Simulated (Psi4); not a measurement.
# CCSD/def2-TZVP run of H2Li2S2 ((LiSH)2 ring)

Aim: the vertical ionisation energy of H2Li2S2 ((LiSH)2 ring) at CCSD/def2-TZVP, from 2 runs. 

The results are computed with Psi4 1.11.

## 1. Starting point

H2Li2S2 has 6 atoms, charge 0, and is taken as a singlet. Geometry: a GFN2-xTB relaxation, a rough one for these elements and not checked as a minimum.

Bond lengths: Li1–S2 2.329 Å, S2–Li3 2.329 Å, Li1–S4 2.329 Å, Li3–S4 2.328 Å, S2–H5 1.316 Å, S4–H6 1.316 Å. Angles: Li1–S2–Li3 74.6°, S2–Li1–S4 103.2°, S2–Li3–S4 103.2°, Li1–S4–Li3 74.6°, Li1–S2–H5 116.8°, Li3–S2–H5 116.7°, Li1–S4–H6 116.8°, Li3–S4–H6 116.8°.

## 2. A single-point energy at CCSD/def2-TZVP

h2li2s2.xyz

```xyz
6
H2Li2S2
Li     0.647970    -0.742730    -1.015240
S      1.657250     0.241650     0.838350
Li    -0.629030     0.575350     1.127910
S     -1.581330    -0.932830    -0.368780
H      2.388990     1.313420     0.617290
H     -2.483840    -0.454860    -1.199530
```

run.py

```python
import psi4

psi4.set_memory(1600000000)
psi4.set_num_threads(1)
psi4.core.set_output_file('run.log', False)

with open('h2li2s2.xyz') as f:
    atoms = ''.join(f.readlines()[2:])
geom = psi4.geometry('0 1\n' + atoms + 'symmetry c1\nno_reorient\nno_com')

psi4.set_options(dict(basis='def2-TZVP', puream=True, e_convergence=1e-09, d_convergence=1e-08, scf_type='pk', num_frozen_docc=10))

result, w = psi4.energy("ccsd", return_wfn=True)
print(f'ccsd energy: {result:.10f} Eh')
```

Run with:

```
python run.py
```

run.log:

```text
=> Loading Basis Set <=

    Name: DEF2-TZVP
    Role: ORBITAL
    Keyword: BASIS

         ---------------------------------------------------------
                                   SCF
                              RHF Reference
                        1 Threads,   1525 MiB Core
         ---------------------------------------------------------

  ==> Geometry <==

    Molecular point group: c1
    Full point group: C1

    Geometry (in Angstrom), charge = 0, multiplicity = 1:

[... 89 lines left out ...]
   @RHF iter   1:  -811.19801712816241   -6.52529e-01   3.96746e-03 DIIS/ADIIS
[... 4 lines left out ...]
   @RHF iter   6:  -811.30268335047879   -3.98972e-06   3.73453e-06 DIIS
[... 4 lines left out ...]
   @RHF iter  11:  -811.30268364882807   -1.85310e-11   3.32493e-09 DIIS
[... 37 lines left out ...]
    One-Electron Energy =               -1324.4434562065580394
[... 18 lines left out ...]
 Dipole Z            :        -14.3881756           13.7362113           -0.6519642
[... 95 lines left out ...]
	One-electron energy          =   -117.37276878121035
[... 51 lines left out ...]
    Iterations converged.
[... 25 lines left out ...]
    SCF energy       (wfn)                    = -811.302683648828065
    Reference energy (file100)                = -811.302683648825791

    Opposite-spin MP2 correlation energy      =   -0.347377095468841
    Same-spin MP2 correlation energy          =   -0.088401657489265
    Singles MP2 correlation energy            =   -0.000000000000000
    MP2 correlation energy                    =   -0.435778752958106
      * MP2 total energy                      = -811.738462401783863

    Opposite-spin CCSD correlation energy     =   -0.399900892714935
    Same-spin CCSD correlation energy         =   -0.085226464851583
    Singles CCSD correlation energy           =    0.000000000000000
    CCSD correlation energy                   =   -0.485127357566519
      * CCSD total energy                     = -811.787811006392303
```

The script printed:

```text
ccsd energy: -811.7878110064 Eh
```

It took 35 s on 1 thread of Intel Xeon Platinum 8488C (Sapphire Rapids), shared host; peak memory 1.4 GiB.

## 3. The doublet cation, same level

job.in

```
memory 1600 MB

molecule {
  1 2
  Li
  S 1 2.328829
  Li 2 2.328578 1 74.57578
  S 3 2.328425 2 103.22674 1 16.05653
  H 2 1.316435 3 116.74123 4 128.71916
  H 4 1.316482 3 116.79753 2 -128.7177
  symmetry c1
}

set globals {
  basis           def2-TZVP
  reference       uhf
  puream          true
  e_convergence   1e-09
  d_convergence   1e-08
  scf_type        pk
  num_frozen_docc 10
  maxiter         200
}

e, wfn = energy("ccsd", return_wfn=True)
```

Run with:

```
psi4 -n 1 job.in job.out
```

job.out:

```text
Psi4 1.11 release

   => Loading Basis Set <=

    Name: DEF2-TZVP
    Role: ORBITAL
    Keyword: BASIS

         ---------------------------------------------------------
                                   SCF
                              UHF Reference
                        1 Threads,   1525 MiB Core
         ---------------------------------------------------------

  ==> Geometry <==

    Molecular point group: c1
    Full point group: C1

    Geometry (in Angstrom), charge = 1, multiplicity = 2:

[... 91 lines left out ...]
   @UHF iter   3:  -811.00396395938139   -7.13682e-03   2.92654e-04 DIIS/ADIIS
[... 5 lines left out ...]
   @UHF iter   9:  -811.00650623038359   -1.07258e-07   8.40913e-07 DIIS
[... 5 lines left out ...]
   @UHF iter  15:  -811.00650619864109    4.12228e-10   5.14260e-08 DIIS
[... 8 lines left out ...]
   @S^2 Observed:                8.137412512E-01
[... 55 lines left out ...]
    One-Electron Energy =               -1314.9629990460102817
[... 48 lines left out ...]
 OEINTS: Overlap, kinetic, potential, dipole, and quadrupole integrals
[... 115 lines left out ...]
	Two-electron (BB) energy     =      8.24416220383497
[... 52 lines left out ...]
    Iterations converged.
[... 61 lines left out ...]
    SCF energy       (wfn)                    = -811.006506198730904
    Reference energy (file100)                = -811.006506198732495

    Opposite-spin MP2 correlation energy      =   -0.328242741726174
    Same-spin MP2 correlation energy          =   -0.081945926103788
    Singles MP2 correlation energy            =   -0.000000000000000
    MP2 correlation energy                    =   -0.410188667829961
      * MP2 total energy                      = -811.416694866562466

    Opposite-spin CCSD correlation energy     =   -0.382963788130880
    Same-spin CCSD correlation energy         =   -0.080331000585418
    Singles CCSD correlation energy           =    0.000000000000000
    CCSD correlation energy                   =   -0.463294788716298
      * CCSD total energy                     = -811.469800987448821

    Psi4 run time: 0:01:46.23
```

Run time: 1.8 min. Hardware: 1 thread of Intel Xeon Platinum 8488C (Sapphire Rapids), shared host; peak memory 1.4 GiB.

## 4. Results

Level: CCSD/def2-TZVP, 10 core orbitals frozen.

| quantity | value |
| --- | --- |
| singlet H2Li2S2: total energy | -811.78781 Eh |
| singlet H2Li2S2: HOMO energy (Hartree–Fock orbitals) | -9.04 eV |
| singlet H2Li2S2: LUMO energy (Hartree–Fock orbitals) | 0.73 eV |
| singlet H2Li2S2: HOMO–LUMO gap (Hartree–Fock orbitals) | 9.77 eV |
| singlet H2Li2S2: correlation energy (10 core orbitals frozen) | -485.1 mEh |
| singlet H2Li2S2: T1 diagnostic | 0.008 |
| doublet cation: total energy | -811.46980 Eh |
| doublet cation: HOMO energy (Hartree–Fock orbitals) (highest over α and β) | -12.70 eV |
| doublet cation: LUMO energy (Hartree–Fock orbitals) (lowest over α and β) | -7.12 eV |
| doublet cation: correlation energy (10 core orbitals frozen) | -463.3 mEh |
| doublet cation: ⟨S²⟩ | 0.814 |
| doublet cation: T1 diagnostic | 0.023 |
| vertical ionisation energy (to the doublet cation) | 8.653 eV |

**Reading.** Removing an electron at fixed nuclei costs 8.65 eV (835 kJ/mol).
